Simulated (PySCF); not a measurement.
**C₈H₉N: runs on many settings**

Which settings matter for C₈H₉N (`C=CC(=C)C(=C)CC#N`)?

Computed with PySCF 2.14.0, with density-fitted response routines of our own, on a single molecule in the gas phase. Atoms are numbered from 0 throughout.

**1. Starting geometry**

18 atoms, charge 0, multiplicity 1; geometry from: GFN2-xTB.

Bonds of the start (Å): C0–C1 1.33, C1–C2 1.46, C2–C3 1.33, C2–C4 1.48, C4–C5 1.32, C4–C6 1.51, C6–C7 1.44, C7–N8 1.14, C0–H9 1.08, C0–H10 1.08, C1–H11 1.08, C3–H12 1.08, C3–H13 1.08, C5–H14 1.08, C5–H15 1.08, C6–H16 1.09, C6–H17 1.09.

**2. Indirect couplings: KT3/MINI**

What the job is given:

```
{"job": {"kind": "j", "xc": "KT3", "basis": "MINI", "scf": {"conv": 1e-07, "aux": "def2-qzvpp-jkfit"}}, "charge": 0, "multiplicity": 1}
C     -1.676032    -0.362243    -1.599147
C     -1.634730     0.483949    -0.577347
C     -0.581960     0.544710     0.428919
C     -0.557263     1.523837     1.335133
C      0.468863    -0.501038     0.420684
C      0.201580    -1.778815     0.640690
C      1.869887    -0.017470     0.120092
C      1.943570     0.381117    -1.264610
N      1.981498     0.682070    -2.366406
H     -0.907987    -1.098685    -1.766799
H     -2.481616    -0.339581    -2.312637
H     -2.416194     1.223075    -0.456150
H      0.205497     1.586106     2.093332
H     -1.314805     2.288555     1.358321
H      0.969224    -2.535019     0.635480
H     -0.800111    -2.113580     0.848916
H      2.119707     0.849028     0.739292
H      2.602111    -0.809699     0.296983
```

Level: KT3/MINI indirect spin-spin coupling, non-relativistic, gas phase.

The run is started by

```bash
$ OMP_NUM_THREADS=1 python probes_run.py task.json out
```

One launch serves the whole session: the jobs run in the order shown.

Output:

```text
final grid: 149008 points
cycle   1  E = -367.7133919788  dE =  1.450e+00  |g| = 4.215e-01  |ddm| = 6.851e+00
cycle   2  E = -367.3611582019  dE =  3.522e-01  |g| = 1.139e+00  |ddm| = 1.999e+00
cycle   3  E = -367.7673525278  dE = -4.062e-01  |g| = 7.807e-02  |ddm| = 1.516e+00
cycle   4  E = -367.7694044711  dE = -2.052e-03  |g| = 1.808e-02  |ddm| = 1.564e-01
cycle   5  E = -367.7693468841  dE =  5.759e-05  |g| = 2.129e-02  |ddm| = 6.146e-02
cycle   6  E = -367.7695213038  dE = -1.744e-04  |g| = 2.603e-03  |ddm| = 3.799e-02
cycle   7  E = -367.7695233270  dE = -2.023e-06  |g| = 1.209e-03  |ddm| = 5.756e-03
cycle   8  E = -367.7695238450  dE = -5.180e-07  |g| = 2.674e-04  |ddm| = 2.203e-03
cycle   9  E = -367.7695238659  dE = -2.094e-08  |g| = 9.639e-05  |ddm| = 4.990e-04
converged SCF energy = -367.7695238659

Indirect spin-spin couplings (Hz)
  i      j    bonds     total        FC       PSO       DSO        SD
  0 C    9 H    1     85.055    84.417    -0.333     0.971         -
  0 C   10 H    1     86.062    85.485    -0.282     0.859         -
  0 C   11 H    2     -6.368    -4.301    -1.664    -0.403         -
  0 C   12 H    4     -1.430    -1.170     0.087    -0.347         -
  0 C   13 H    4     -1.936    -1.755     0.082    -0.263         -
  0 C   15 H    5      0.191     0.090    -0.054     0.155         -
  0 C   17 H    5     -0.170     0.001     0.018    -0.190         -
  1 C    9 H    2     -7.397    -5.373    -1.701    -0.323         -
  1 C   10 H    2     -5.269    -3.247    -1.638    -0.383         -
  1 C   11 H    1     86.444    85.286     0.001     1.157         -
  1 C   12 H    3      7.118     7.556    -0.027    -0.411         -
  1 C   13 H    3      4.155     4.165    -0.115     0.104         -
  1 C   14 H    4     -0.931    -0.624    -0.029    -0.278         -
  1 C   15 H    4     -0.515    -0.603    -0.060     0.148         -
  1 C   16 H    4     -0.494    -0.353     0.031    -0.172         -
  1 C   17 H    4     -0.196     0.057     0.032    -0.284         -
  2 C    9 H    3      4.271     4.269    -0.116     0.119         -
  2 C   10 H    3      7.186     7.573    -0.020    -0.367         -
  2 C   11 H    2     -1.468    -0.886    -0.545    -0.037         -
  2 C   12 H    2     -5.991    -4.135    -1.603    -0.254         -
  2 C   13 H    2     -5.842    -3.947    -1.627    -0.268         -
  2 C   14 H    3      5.226     5.586     0.004    -0.364         -
  2 C   15 H    3      2.638     2.495    -0.043     0.186         -
  2 C   16 H    3      1.002     0.906    -0.090     0.187         -
  2 C   17 H    3      2.771     3.021     0.063    -0.313         -
  3 C    9 H    4     -2.197    -1.968     0.068    -0.297         -
  3 C   10 H    4     -2.030    -1.812     0.094    -0.313         -
  3 C   11 H    3      2.051     2.290    -0.304     0.065         -
  3 C   12 H    1     85.546    84.904    -0.302     0.943         -
  3 C   13 H    1     86.312    85.710    -0.318     0.920         -
  3 C   14 H    4     -0.799    -0.531     0.048    -0.316         -
  3 C   15 H    4     -1.040    -0.905     0.009    -0.144         -
  3 C   16 H    4     -0.325    -0.473    -0.117     0.265         -
  3 C   17 H    4     -0.227     0.046    -0.009    -0.264         -
  4 C   10 H    4     -0.597    -0.388     0.031    -0.240         -
  4 C   11 H    3      3.230     3.508     0.055    -0.333         -
  4 C   12 H    3      2.976     2.800    -0.016     0.192         -
  4 C   13 H    3      5.614     5.966     0.013    -0.364         -
  4 C   14 H    2     -6.401    -4.441    -1.690    -0.270         -
  4 C   15 H    2     -5.817    -3.876    -1.700    -0.240         -
  4 C   16 H    2     -5.305    -5.483     0.071     0.107         -
  4 C   17 H    2     -3.733    -3.663    -0.126     0.056         -
  5 C    9 H    5      0.182    -0.153    -0.016     0.351         -
  5 C   11 H    4     -0.475    -0.154    -0.024    -0.296         -
  5 C   12 H    4     -0.984    -0.854     0.010    -0.140         -
  5 C   13 H    4     -0.664    -0.389     0.045    -0.321         -
  5 C   14 H    1     84.497    83.821    -0.271     0.947         -
  5 C   15 H    1     85.547    84.847    -0.261     0.961         -
  5 C   16 H    3      3.893     4.372    -0.118    -0.360         -
  5 C   17 H    3      1.469     1.724    -0.349     0.094         -
  6 C    9 H    5      0.197     0.167    -0.050     0.080         -
  6 C   12 H    4     -0.364    -0.540    -0.010     0.186         -
  6 C   13 H    4     -0.869    -0.664     0.036    -0.242         -
  6 C   14 H    3      3.061     3.069    -0.095     0.087         -
  6 C   15 H    3      6.083     6.490    -0.003    -0.404         -
  6 C   16 H    1     72.642    71.326     0.159     1.157         -
  6 C   17 H    1     71.479    70.186     0.166     1.128         -
  7 C   12 H    5      0.163     0.119     0.063    -0.019         -
  7 C   14 H    4     -1.134    -1.180     0.062    -0.017         -
  7 C   15 H    4     -1.308    -1.170     0.081    -0.219         -
  7 C   16 H    2     -7.162    -7.327     0.071     0.094         -
  7 C   17 H    2     -6.543    -6.687     0.076     0.068         -
  8 N   16 H    3     -0.614    -0.907     0.127     0.166         -
  8 N   17 H    3     -0.599    -0.903     0.135     0.168         -
  9 H   10 H    2     -7.343    -5.334     0.655    -2.664         -
  9 H   11 H    3      8.836    11.645    -0.000    -2.810         -
  9 H   13 H    5     -0.215     0.758     0.197    -1.170         -
  9 H   14 H    6      0.172     0.026    -0.039     0.184         -
  9 H   15 H    6      0.665    -0.143    -0.242     1.050         -
  9 H   16 H    6     -0.621    -0.026     0.211    -0.806         -
 10 H   11 H    3      5.104     5.906    -0.422    -0.380         -
 10 H   12 H    5      0.239     1.283     0.228    -1.272         -
 10 H   13 H    5      0.254     0.918     0.124    -0.787         -
 10 H   14 H    6     -0.838    -0.033     0.160    -0.964         -
 10 H   15 H    6     -0.440    -0.030     0.062    -0.472         -
 10 H   16 H    6     -0.845     0.004     0.210    -1.059         -
 10 H   17 H    6     -0.798     0.003     0.201    -1.001         -
 11 H   12 H    4     -2.033    -0.726     0.171    -1.478         -
 11 H   13 H    4      0.394    -0.801    -0.458     1.653         -
 11 H   14 H    5     -1.037     0.115     0.241    -1.393         -
 11 H   15 H    5     -0.390     0.122     0.103    -0.615         -
 11 H   16 H    5     -0.612     0.048     0.209    -0.869         -
 11 H   17 H    5     -0.825     0.196     0.306    -1.327         -
 12 H   13 H    2     -7.322    -5.331     0.695    -2.686         -
 12 H   14 H    5     -0.349     0.304     0.120    -0.774         -
 12 H   15 H    5     -0.229     0.300     0.075    -0.604         -
 12 H   16 H    5      1.461    -0.260    -0.474     2.195         -
 12 H   17 H    5     -0.361    -0.030     0.117    -0.448         -
 13 H   14 H    5     -0.553     0.542     0.230    -1.324         -
 13 H   15 H    5     -0.389     0.291     0.119    -0.800         -
 13 H   16 H    5     -0.413     0.095     0.076    -0.584         -
 13 H   17 H    5     -1.055     0.009     0.273    -1.336         -
 14 H   15 H    2     -7.207    -5.231     0.677    -2.653         -
 14 H   16 H    4     -2.197    -1.277     0.210    -1.130         -
 14 H   17 H    4      0.591    -0.637    -0.484     1.712         -
 15 H   16 H    4     -2.115    -0.853     0.293    -1.555         -
 15 H   17 H    4     -1.683    -0.441     0.178    -1.420         -
 16 H   17 H    2    -10.962    -9.973     0.583    -1.571         -
```

It took 22 s on 1 thread, shared host.

This basis has no tight s functions, so the Fermi-contact terms are rough.

A choice of the couplings up to four bonds, sorted by the number of bonds, with means over like pairs; isotopes 13C, 1H, 15N:

| pair | bonds | J (Hz) | Fermi contact (Hz) | dihedral (°) |
| --- | --- | --- | --- | --- |
| C1–H11 | 1 | 86.4 | 85.3 | – |
| C3–H13 | 1 | 86.3 | 85.7 | – |
| C0–H10 | 1 | 86.1 | 85.5 | – |
| C5–H15 | 1 | 85.5 | 84.8 | – |
| C3–H12 | 1 | 85.5 | 84.9 | – |
| C0–H9 | 1 | 85.1 | 84.4 | – |
| C5–H14 | 1 | 84.5 | 83.8 | – |
| C6–H16 | 1 | 72.1 | 70.8 | – |
| H16–H17 | 2 | -11.0 | -10.0 | – |
| C1–H9 | 2 | -7.4 | -5.4 | – |
| H9–H10 | 2 | -7.3 | -5.3 | – |
| H12–H13 | 2 | -7.3 | -5.3 | – |
| H14–H15 | 2 | -7.2 | -5.2 | – |
| C7–H16 | 2 | -6.9 | -7.0 | – |
| C4–H14 | 2 | -6.4 | -4.4 | – |
| C0–H11 | 2 | -6.4 | -4.3 | – |
| C2–H12 | 2 | -6.0 | -4.1 | – |
| H9–H11 | 3 | 8.8 | 11.6 | 179 |
| C2–H10 | 3 | 7.2 | 7.6 | -179 |
| C1–H12 | 3 | 7.1 | 7.6 | 180 |
| C6–H15 | 3 | 6.1 | 6.5 | -180 |
| C4–H13 | 3 | 5.6 | 6.0 | -180 |
| C2–H14 | 3 | 5.2 | 5.6 | -180 |
| H10–H11 | 3 | 5.1 | 5.9 | -1 |
| C2–H9 | 3 | 4.3 | 4.3 | 0 |
| C1–H13 | 3 | 4.2 | 4.2 | 1 |
| C3–H9 | 4 | -2.2 | -2.0 | – |
| H11–H12 | 4 | -2.0 | -0.7 | – |
| C3–H10 | 4 | -2.0 | -1.8 | – |
| C0–H13 | 4 | -1.9 | -1.8 | – |
| H15–H16 | 4 | -1.9 | -0.6 | – |
| C0–H12 | 4 | -1.4 | -1.2 | – |
| C7–H15 | 4 | -1.3 | -1.2 | – |
| C7–H14 | 4 | -1.1 | -1.2 | – |
| C3–H15 | 4 | -1.0 | -0.9 | – |

The spin-dipole term was not solved, so all couplings lack that part.

The response was solved for the nuclei of H alone, so couplings that need other nuclei can be missing.

Quadrupole couplings from the field gradients of the same density:

```
atom  isotope  eQq/h (MHz)     η
  N8      14N       -2.535  0.08
```

**3. Spin-spin couplings: PBE0/pcseg-1**

Settings changed since step 2:

```diff
@@ -1,2 +1,2 @@
-{"job": {"kind": "j", "xc": "KT3", "basis": "MINI", "scf": {"conv": 1e-07, "aux": "def2-qzvpp-jkfit"}}, "charge": 0, "multiplicity": 1}
+{"job": {"kind": "j", "xc": "PBE0", "basis": "pcseg-1"}, "charge": 0, "multiplicity": 1}
 C     -1.676032    -0.362243    -1.599147
```

Method: PBE0/pcseg-1 indirect spin-spin coupling, non-relativistic, gas phase.

Output:

```text
coarse grid: 15336 points
cycle   1  E = -364.2961571599  dE =  1.278e+00  |g| = 4.892e-01  |ddm| = 4.502e+00
cycle   2  E = -364.1665591648  dE =  1.296e-01  |g| = 9.206e-01  |ddm| = 1.324e+00
cycle   3  E = -364.3546279783  dE = -1.881e-01  |g| = 1.626e-01  |ddm| = 8.581e-01
cycle   4  E = -364.3609607211  dE = -6.333e-03  |g| = 3.173e-02  |ddm| = 1.794e-01
cycle   5  E = -364.3611879484  dE = -2.272e-04  |g| = 9.689e-03  |ddm| = 4.451e-02
cycle   6  E = -364.3612096430  dE = -2.169e-05  |g| = 3.497e-03  |ddm| = 1.372e-02
cycle   7  E = -364.3612127575  dE = -3.114e-06  |g| = 7.105e-04  |ddm| = 3.999e-03
final grid: 149008 points
cycle   8  E = -364.4163649562  dE = -5.130e-05  |g| = 7.426e-03  |ddm| = 5.165e-02
cycle   9  E = -364.4163661960  dE = -1.240e-06  |g| = 7.207e-03  |ddm| = 1.686e-02
cycle  10  E = -364.4163804917  dE = -1.430e-05  |g| = 1.423e-03  |ddm| = 9.016e-03
cycle  11  E = -364.4163809532  dE = -4.614e-07  |g| = 3.689e-04  |ddm| = 1.586e-03
cycle  12  E = -364.4163809778  dE = -2.459e-08  |g| = 1.663e-04  |ddm| = 3.923e-04
cycle  13  E = -364.4163809837  dE = -5.980e-09  |g| = 4.616e-05  |ddm| = 1.650e-04
cycle  14  E = -364.4163809842  dE = -4.922e-10  |g| = 1.156e-05  |ddm| = 5.990e-05
converged SCF energy = -364.4163809842

Indirect spin-spin couplings (Hz)
  i      j    bonds     total        FC       PSO       DSO        SD
  0 C    9 H    1    161.899   161.381    -0.214     0.732         -
  0 C   10 H    1    164.181   163.639    -0.081     0.623         -
  0 C   11 H    2     -4.249    -2.485    -1.274    -0.490         -
  0 C   12 H    4     -1.761    -1.729     0.334    -0.366         -
  0 C   13 H    4     -2.898    -2.943     0.324    -0.280         -
  0 C   15 H    5      0.358     0.298    -0.101     0.161         -
  1 C    9 H    2     -5.040    -3.128    -1.500    -0.412         -
  1 C   10 H    2     -3.123    -1.298    -1.351    -0.475         -
  1 C   11 H    1    156.846   156.005    -0.097     0.938         -
  1 C   12 H    3     11.027    11.260     0.213    -0.445         -
  1 C   13 H    3      8.403     8.488    -0.178     0.092         -
  1 C   14 H    4     -1.353    -1.189     0.132    -0.297         -
  1 C   15 H    4     -1.013    -1.097    -0.071     0.155         -
  1 C   16 H    4     -0.799    -0.746     0.126    -0.180         -
  2 C    9 H    3      7.653     7.729    -0.184     0.107         -
  2 C   10 H    3     12.153    12.391     0.164    -0.402         -
  2 C   11 H    2      1.931     2.492    -0.466    -0.096         -
  2 C   12 H    2     -4.263    -2.418    -1.503    -0.342         -
  2 C   13 H    2     -4.179    -2.316    -1.509    -0.354         -
  2 C   14 H    3      7.841     8.071     0.167    -0.397         -
  2 C   15 H    3      5.025     4.974    -0.131     0.182         -
  2 C   16 H    3      2.139     2.146    -0.189     0.182         -
  2 C   17 H    3      4.287     4.444     0.183    -0.340         -
  3 C    9 H    4     -3.427    -3.415     0.301    -0.313         -
  3 C   10 H    4     -3.169    -3.195     0.357    -0.332         -
  3 C   11 H    3      5.234     5.440    -0.258     0.052         -
  3 C   12 H    1    161.852   161.155    -0.013     0.710         -
  3 C   13 H    1    166.078   165.469    -0.079     0.688         -
  3 C   14 H    4     -0.918    -0.859     0.276    -0.335         -
  3 C   15 H    4     -1.648    -1.673     0.177    -0.152         -
  3 C   16 H    4     -0.879    -0.927    -0.226     0.275         -
  3 C   17 H    4      0.259     0.392     0.150    -0.282         -
  4 C    9 H    4     -0.193    -0.501    -0.153     0.462         -
  4 C   10 H    4     -0.750    -0.655     0.165    -0.259         -
  4 C   11 H    3      4.885     5.045     0.202    -0.362         -
  4 C   12 H    3      5.734     5.665    -0.119     0.188         -
  4 C   13 H    3      8.265     8.493     0.170    -0.397         -
  4 C   14 H    2     -4.936    -3.054    -1.521    -0.361         -
  4 C   15 H    2     -2.855    -1.008    -1.518    -0.329         -
  4 C   16 H    2     -8.394    -8.464     0.009     0.061         -
  4 C   17 H    2     -4.482    -4.320    -0.169     0.007         -
  5 C    9 H    5      0.864     0.642    -0.153     0.375         -
  5 C   10 H    5      0.401     0.473     0.144    -0.216         -
  5 C   11 H    4     -0.383    -0.220     0.152    -0.315         -
  5 C   12 H    4     -1.533    -1.566     0.182    -0.149         -
  5 C   13 H    4     -0.688    -0.626     0.278    -0.340         -
  5 C   14 H    1    162.585   161.916    -0.045     0.714         -
  5 C   15 H    1    164.149   163.544    -0.124     0.729         -
  5 C   16 H    3      7.158     7.354     0.195    -0.392         -
  5 C   17 H    3      4.058     4.301    -0.326     0.083         -
  6 C    9 H    5      0.501     0.459    -0.048     0.090         -
  6 C   10 H    5      0.313     0.398     0.160    -0.245         -
  6 C   11 H    4      0.222     0.298     0.202    -0.278         -
  6 C   12 H    4     -0.990    -1.053    -0.126     0.190         -
  6 C   13 H    4     -1.410    -1.318     0.167    -0.259         -
  6 C   14 H    3      6.329     6.365    -0.115     0.079         -
  6 C   15 H    3      9.916    10.106     0.245    -0.435         -
  6 C   16 H    1    151.734   150.273     0.495     0.966         -
  6 C   17 H    1    148.395   146.934     0.517     0.944         -
  7 C   12 H    5      0.268     0.252     0.032    -0.016         -
  7 C   14 H    4     -2.226    -2.253     0.041    -0.015         -
  7 C   15 H    4     -2.384    -2.327     0.173    -0.229         -
  7 C   16 H    2    -11.501   -11.463    -0.093     0.055         -
  7 C   17 H    2     -9.484    -9.426    -0.086     0.028         -
  8 N   16 H    3     -2.275    -2.183    -0.285     0.194         -
  8 N   17 H    3     -2.321    -2.243    -0.274     0.196         -
  9 H   10 H    2     -3.112    -2.354     2.496    -3.253         -
  9 H   11 H    3     12.642    14.237     1.500    -3.095         -
  9 H   12 H    5      1.050     1.439     0.756    -1.145         -
  9 H   13 H    5      0.906     1.350     0.802    -1.246         -
  9 H   15 H    6      0.378     0.008    -0.695     1.066         -
  9 H   16 H    6     -0.274    -0.005     0.576    -0.845         -
 10 H   11 H    3      8.875     9.323     0.094    -0.543         -
 10 H   12 H    5      1.565     2.033     0.886    -1.354         -
 10 H   13 H    5      1.286     1.569     0.560    -0.843         -
 10 H   14 H    6     -0.384    -0.021     0.682    -1.046         -
 10 H   15 H    6     -0.238    -0.037     0.322    -0.523         -
 10 H   16 H    6     -0.400    -0.008     0.729    -1.121         -
 10 H   17 H    6     -0.309     0.056     0.699    -1.064         -
 11 H   12 H    4     -1.598    -0.967     0.981    -1.612         -
 11 H   13 H    4     -0.333    -0.916    -1.118     1.701         -
 11 H   14 H    5     -0.596    -0.051     0.942    -1.486         -
 11 H   15 H    5     -0.156     0.086     0.422    -0.664         -
 11 H   16 H    5     -0.198     0.097     0.625    -0.919         -
 11 H   17 H    5     -0.276     0.184     0.943    -1.403         -
 12 H   13 H    2     -3.117    -2.389     2.533    -3.261         -
 12 H   16 H    5      0.784     0.022    -1.539     2.301         -
 12 H   17 H    5     -0.366    -0.244     0.374    -0.496         -
 13 H   16 H    5     -0.257    -0.016     0.407    -0.648         -
 13 H   17 H    5     -0.687    -0.206     0.948    -1.429         -
 14 H   15 H    2     -2.778    -2.036     2.493    -3.235         -
 14 H   16 H    4     -2.537    -2.137     0.842    -1.242         -
 14 H   17 H    4      0.174    -0.387    -1.199     1.760         -
 15 H   16 H    4     -2.352    -1.782     1.101    -1.671         -
 15 H   17 H    4     -0.587     0.009     0.954    -1.549         -
 16 H   17 H    2    -14.994   -14.644     1.750    -2.100         -
```

Wall time 66 s (1 thread, shared host).

The basis is not made for couplings: without tight functions at the nuclei these values are rough.

In short: J(C3,H13) 166.1 Hz, J(C0,H10) 164.2 Hz, J(C5,H15) 164.1 Hz (means over like pairs).

[end of part 1 of 2]
